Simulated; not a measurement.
# Zn started in the widest void in zincblende ZnO, 65 atoms, charge +2

Aim: the barrier for an atom's jump, from a relaxed start and a climbing-image band; single points by other levels frame it (PBEsol and HSE06).

All numbers are computed with an electronic-structure code (PAW, plane waves).

### Step 1. The system as built

65 atoms (33 Zn, 32 O); a = 9.097 Å, b = 9.097 Å, c = 9.097 Å, α = 90.00°, β = 90.00°, γ = 90.00°. All atoms were shaken off their sites by about 0.02 Å along each axis. Defect site 1: (0.500, 0.500, 0.750).

The runs, in order: (2) PBEsol relaxation at the single k point (¼, ¼, ¼), on 1 × NVIDIA GB200 with 8 threads of Arm Neoverse-V2; (3) HSE06 single point at the single k point (¼, ¼, ¼), on 1 × NVIDIA GB200 with 8 threads of Arm Neoverse-V2; (4) PBEsol band at the single k point (¼, ¼, ¼), on 1 × NVIDIA GB200 with 8 threads of Arm Neoverse-V2; (5) HSE06 single point at the single k point (¼, ¼, ¼), on 1 × NVIDIA GB200 with 8 threads of Arm Neoverse-V2.

### Step 2. PBEsol relaxation in the fixed cell

Contents of in.yaml:

```yaml
crystal:
  lattice:
    - [9.097311, 0.000000, 0.000000]
    - [0.000000, 9.097311, 0.000000]
    - [0.000000, 0.000000, 9.097311]
  atoms:
    - { symbol: Zn, position: [0.999661, 0.996779, 0.997653] }
    - { symbol: Zn, position: [0.999019, 0.996462, 0.501492] }
    - { symbol: Zn, position: [0.003075, 0.496351, 0.002023] }
    - { symbol: Zn, position: [0.001725, 0.502686, 0.503870] }
    - { symbol: Zn, position: [0.498320, 0.001706, 0.002258] }
    - { symbol: Zn, position: [0.500485, 0.002621, 0.500263] }
    - { symbol: Zn, position: [0.498362, 0.502021, 0.002441] }
    - { symbol: Zn, position: [0.501934, 0.496399, 0.501044] }
    - { symbol: Zn, position: [0.247585, 0.250107, 0.999453] }
    - { symbol: Zn, position: [0.253183, 0.252143, 0.505069] }
    - { symbol: Zn, position: [0.248598, 0.752105, 0.000257] }
    - { symbol: Zn, position: [0.250576, 0.751220, 0.500793] }
    - { symbol: Zn, position: [0.747628, 0.251263, 0.002023] }
    - { symbol: Zn, position: [0.749065, 0.249852, 0.501369] }
    - { symbol: Zn, position: [0.750314, 0.755355, 0.000484] }
    - { symbol: Zn, position: [0.747957, 0.750919, 0.495547] }
    - { symbol: Zn, position: [0.251619, 0.998124, 0.250055] }
    - { symbol: Zn, position: [0.250636, 0.997770, 0.751735] }
    - { symbol: Zn, position: [0.252010, 0.497683, 0.249090] }
    - { symbol: Zn, position: [0.246023, 0.498620, 0.746213] }
    - { symbol: Zn, position: [0.749316, 0.001684, 0.251616] }
    - { symbol: Zn, position: [0.747751, 0.996689, 0.750949] }
    - { symbol: Zn, position: [0.751821, 0.500285, 0.255565] }
    - { symbol: Zn, position: [0.746986, 0.496880, 0.750973] }
    - { symbol: Zn, position: [0.997752, 0.249770, 0.251982] }
    - { symbol: Zn, position: [0.000366, 0.250849, 0.750421] }
    - { symbol: Zn, position: [0.001741, 0.750814, 0.246802] }
    - { symbol: Zn, position: [0.005052, 0.753835, 0.753744] }
    - { symbol: Zn, position: [0.502873, 0.250687, 0.248790] }
    - { symbol: Zn, position: [0.503745, 0.247881, 0.749512] }
    - { symbol: Zn, position: [0.504041, 0.752741, 0.251643] }
    - { symbol: Zn, position: [0.501507, 0.751949, 0.748382] }
    - { symbol: Zn, position: [0.503938, 0.500570, 0.748364] }
    - { symbol: O, position: [0.124762, 0.126894, 0.125015] }
    - { symbol: O, position: [0.125943, 0.124489, 0.625988] }
    - { symbol: O, position: [0.125783, 0.623393, 0.125155] }
    - { symbol: O, position: [0.124146, 0.622464, 0.622487] }
    - { symbol: O, position: [0.620097, 0.126499, 0.127681] }
    - { symbol: O, position: [0.624749, 0.123932, 0.627509] }
    - { symbol: O, position: [0.626258, 0.624683, 0.127562] }
    - { symbol: O, position: [0.622320, 0.625231, 0.624653] }
    - { symbol: O, position: [0.373592, 0.375234, 0.123215] }
    - { symbol: O, position: [0.375292, 0.376910, 0.624983] }
    - { symbol: O, position: [0.374811, 0.871065, 0.124186] }
    - { symbol: O, position: [0.372356, 0.875593, 0.624403] }
    - { symbol: O, position: [0.876588, 0.377617, 0.127054] }
    - { symbol: O, position: [0.870992, 0.376061, 0.624058] }
    - { symbol: O, position: [0.878058, 0.874570, 0.123944] }
    - { symbol: O, position: [0.874656, 0.874961, 0.626878] }
    - { symbol: O, position: [0.375089, 0.128013, 0.376530] }
    - { symbol: O, position: [0.371545, 0.124981, 0.876281] }
    - { symbol: O, position: [0.373392, 0.624934, 0.374260] }
    - { symbol: O, position: [0.372853, 0.625130, 0.877056] }
    - { symbol: O, position: [0.874501, 0.122211, 0.373949] }
    - { symbol: O, position: [0.874566, 0.126565, 0.873463] }
    - { symbol: O, position: [0.873015, 0.624292, 0.375451] }
    - { symbol: O, position: [0.877570, 0.623913, 0.875388] }
    - { symbol: O, position: [0.126374, 0.372532, 0.376542] }
    - { symbol: O, position: [0.121750, 0.373015, 0.873396] }
    - { symbol: O, position: [0.130545, 0.871135, 0.377325] }
    - { symbol: O, position: [0.127687, 0.874740, 0.871697] }
    - { symbol: O, position: [0.624689, 0.376085, 0.379103] }
    - { symbol: O, position: [0.627189, 0.374651, 0.879790] }
    - { symbol: O, position: [0.623976, 0.876157, 0.374177] }
    - { symbol: O, position: [0.627231, 0.874501, 0.873109] }
  symmetry: { detect: false }
kpoints:
  mp_grid: { grid: [1, 1, 1], shift: [0.25, 0.25, 0.25] }
hamiltonian:
  xc: pbesol
total_charge: 2
scf:
  occupations: { method: fermi_dirac, width: 0.01 }
relax:
  f_tol: 0.03
  max_steps: 80
  escape_saddle: false
  adjacent_minimum: "off"
output:
  forces: true
  eigenvalues: true
  populations: true
  charged_corrections: { epsilon: 8.5 }
```

Run with:

```sh
$ dft run in.yaml --threads 8 --pin off --max-ram 118750MiB --runs-dir r --events-out ev --progress --plain --backend cuda --devices 0, --max-vram 170GiB
```

The runs that follow: HSE06 on the final geometry; Elastic band between the two sites; Single point with HSE06.

What does the calculation give? Wanted: for each run, top filled to lowest empty.

The runs gave:

| level | time | top filled to lowest empty (eV) |
| --- | --- | --- |
| PBEsol, relaxation | 3.6 s (GPU) | 1.73 |
| HSE06 | 15 s (GPU) | 3.42 |
| HSE06, at the band's top | 16 s (GPU) | 3.38 |

| quantity | value |
| --- | --- |
| relaxation | 5 recorded steps, 3.00 eV gained |
| largest shift | 0.30 Å (Zn24) |
| barrier forwards, backwards | 0.78, 0.07 eV |
| jump | Zn by 1.96 Å |
| band iterations | 12 |
| top less start by HSE06 | 1.01 eV |

**Reading.** The relaxation lowers the energy by 3.00 eV; the largest shift is 0.30 Å (Zn24). The PBEsol barrier is 0.78 eV forwards and 0.07 eV back, about 30 times kT at 300 K, without charge corrections. The cell's size and k points aren't converged for it. The program's check left the order of the top open. On the same two geometries HSE06 gives 1.01 eV. At the same k points, PBEsol gives a spacing 1.69 eV smaller than the 3.42 eV of HSE06. In a defect cell this spacing can involve defect levels, so it need not be the gap.
